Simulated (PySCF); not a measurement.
**CH2BrF (bromofluoromethane) at M06-2X/cc-pVDZ**

Aim: the vertical ionisation energy of CH2BrF (bromofluoromethane) at M06-2X/cc-pVDZ, from 2 runs. The job is set up through a Python script.

The calculation is run with PySCF 2.14.0.

2 further runs of the same task are left out: 2 set aside as unsound or not needed. Runs told in other sessions of the task aren't counted.

**1. Starting point**

The species is CH2BrF (5 atoms), meant as a singlet with charge 0. SMILES: `FCBr`. The coordinates come from a PBE0-D4/def2-TZVP relaxation.

Bond lengths: F1–C2 1.352 Å, C2–Br3 1.935 Å, C2–H4 1.088 Å, C2–H5 1.088 Å. Angles: F1–C2–Br3 110.7°, F1–C2–H4 109.8°, F1–C2–H5 109.8°, Br3–C2–H4 106.9°, Br3–C2–H5 106.9°, H4–C2–H5 112.8°.

**2. The energy at M06-2X/cc-pVDZ**

run.py reads:

```python
# FCBr
from pyscf import gto, dft

mol = gto.Mole()
mol.atom = '''
F      1.298053     2.212302     0.308025
C      0.283459    -0.126045     0.144753
Br    -2.919438    -0.023622    -1.616094
H      1.526332    -1.348509    -0.945619
H     -0.093919    -0.853211     2.030700
'''
mol.verbose = 3
mol.max_memory = 1860
mol.charge = 0
mol.basis = 'cc-pvdz'
mol.unit = 'bohr'
mol.build()

ks = dft.RKS(mol, xc='m06-2x')
ks.grids.level = 5
ks.conv_tol = 1e-10
ks.kernel()
if not ks.converged:
    ks = ks.newton().run(ks.mo_coeff, ks.mo_occ)

e_tot = ks.e_tot
print(f'total energy: {e_tot:.8f} hartree')
```

On the command line:

```sh
OMP_NUM_THREADS=1 python run.py
```

The log of the run:

```text
<dir> SyntaxWarning: invalid escape sequence '\W'
  S = {(paw_set(r)[0], bool(re.search(r"spin_orbit\W+true|paw_fr", str((r.get("files") or {}).get("input") or "")) or re.search("(?i)spin.orbit\W+(value\W+)?(true|yes)|value\W+spin-orbit", json.dumps(r.get("inputs"), default=str)))) for r in records}
converged SCF energy = -2713.26364688879
total energy: -2713.26364689 hartree
```

Run time: 26 s. Hardware: 1 thread of Arm Neoverse V1, shared host; peak memory 0.34 GiB.

**3. The doublet cation at the same level**

run.py reads:

```python
from pyscf import gto, dft

system = gto.Mole()
system.atom = [
    ('F', (0.686900, 1.170700, 0.163000)),
    ('C', (0.150000, -0.066700, 0.076600)),
    ('Br', (-1.544900, -0.012500, -0.855200)),
    ('H', (0.807700, -0.713600, -0.500400)),
    ('H', (-0.049700, -0.451500, 1.074600)),
]
system.max_memory = 1860
system.basis = 'cc-pvdz'
system.spin = 1
system.verbose = 4
system.charge = 1
system.build()

myscf = dft.UKS(system)
myscf.xc = 'm06-2x'
myscf.grids.level = 5
myscf.conv_tol = 1e-10
myscf.kernel()
if not myscf.converged:
    myscf = myscf.newton().run(myscf.mo_coeff, myscf.mo_occ)

energy = myscf.e_tot
print('E = %.10f Eh' % energy)
```

On the command line:

```sh
OMP_NUM_THREADS=1 python run.py
```

The log of the run:

```text
<dir> SyntaxWarning: invalid escape sequence '\W'
  S = {(paw_set(r)[0], bool(re.search(r"spin_orbit\W+true|paw_fr", str((r.get("files") or {}).get("input") or "")) or re.search("(?i)spin.orbit\W+(value\W+)?(true|yes)|value\W+spin-orbit", json.dumps(r.get("inputs"), default=str)))) for r in records}

PySCF version 2.14.0

[INPUT] num. atoms = 5
[INPUT] num. electrons = 51
[INPUT] charge = 1
[INPUT] spin (= nelec alpha-beta = 2S) = 1
[INPUT] symmetry False subgroup None
[INPUT] Mole.unit = angstrom
[INPUT] Symbol           X                Y                Z      unit          X                Y                Z       unit  Magmom
[INPUT]  1 F      0.686900000000   1.170700000000   0.163000000000 AA    1.298052874964   2.212302374028   0.308025358304 Bohr   0.0
[INPUT]  2 C      0.150000000000  -0.066700000000   0.076600000000 AA    0.283458918685  -0.126044732508   0.144753021142 Bohr   0.0
[INPUT]  3 Br    -1.544900000000  -0.012500000000  -0.855200000000 AA   -2.919437889841  -0.023621576557  -1.616093781728 Bohr   0.0
[INPUT]  4 H      0.807700000000  -0.713600000000  -0.500400000000 AA    1.526331790811  -1.348508562490  -0.945618952732 Bohr   0.0
[INPUT]  5 H     -0.049700000000  -0.451500000000   1.074600000000 AA   -0.093919388391  -0.853211345241   2.030699693458 Bohr   0.0

[... 42 lines left out ...]
WARN: HOMO -0.331627370882292 >= LUMO -0.331627370882291
[... 50 lines left out ...]
converged SCF energy = -2712.85990860173  <S^2> = 0.753683  2S+1 = 2.0036796
E = -2712.8599086017 Eh
```

It took 66 s on 1 thread of Arm Neoverse V1, shared host; peak memory 0.39 GiB.

**4. Summary of results**

Level: M06-2X/cc-pVDZ.

```
                                          quantity           value
                      singlet CH2BrF: total energy  -2713.26365 Eh
                     singlet CH2BrF: dipole moment          1.87 D
                       singlet CH2BrF: HOMO energy        -9.37 eV
                       singlet CH2BrF: LUMO energy         1.04 eV
                     singlet CH2BrF: HOMO–LUMO gap        10.40 eV
                      doublet cation: total energy  -2712.85991 Eh
doublet cation: HOMO energy (highest over α and β)       -17.85 eV
 doublet cation: LUMO energy (lowest over α and β)       -12.19 eV
                              doublet cation: ⟨S²⟩           0.754
vertical ionisation energy (to the doublet cation)       10.986 eV
```

**Reading.** The vertical ionisation energy comes to 10.99 eV (1060 kJ/mol). The negative HOMO energy of the first species, 9.37 eV, lies 1.62 eV below that difference.
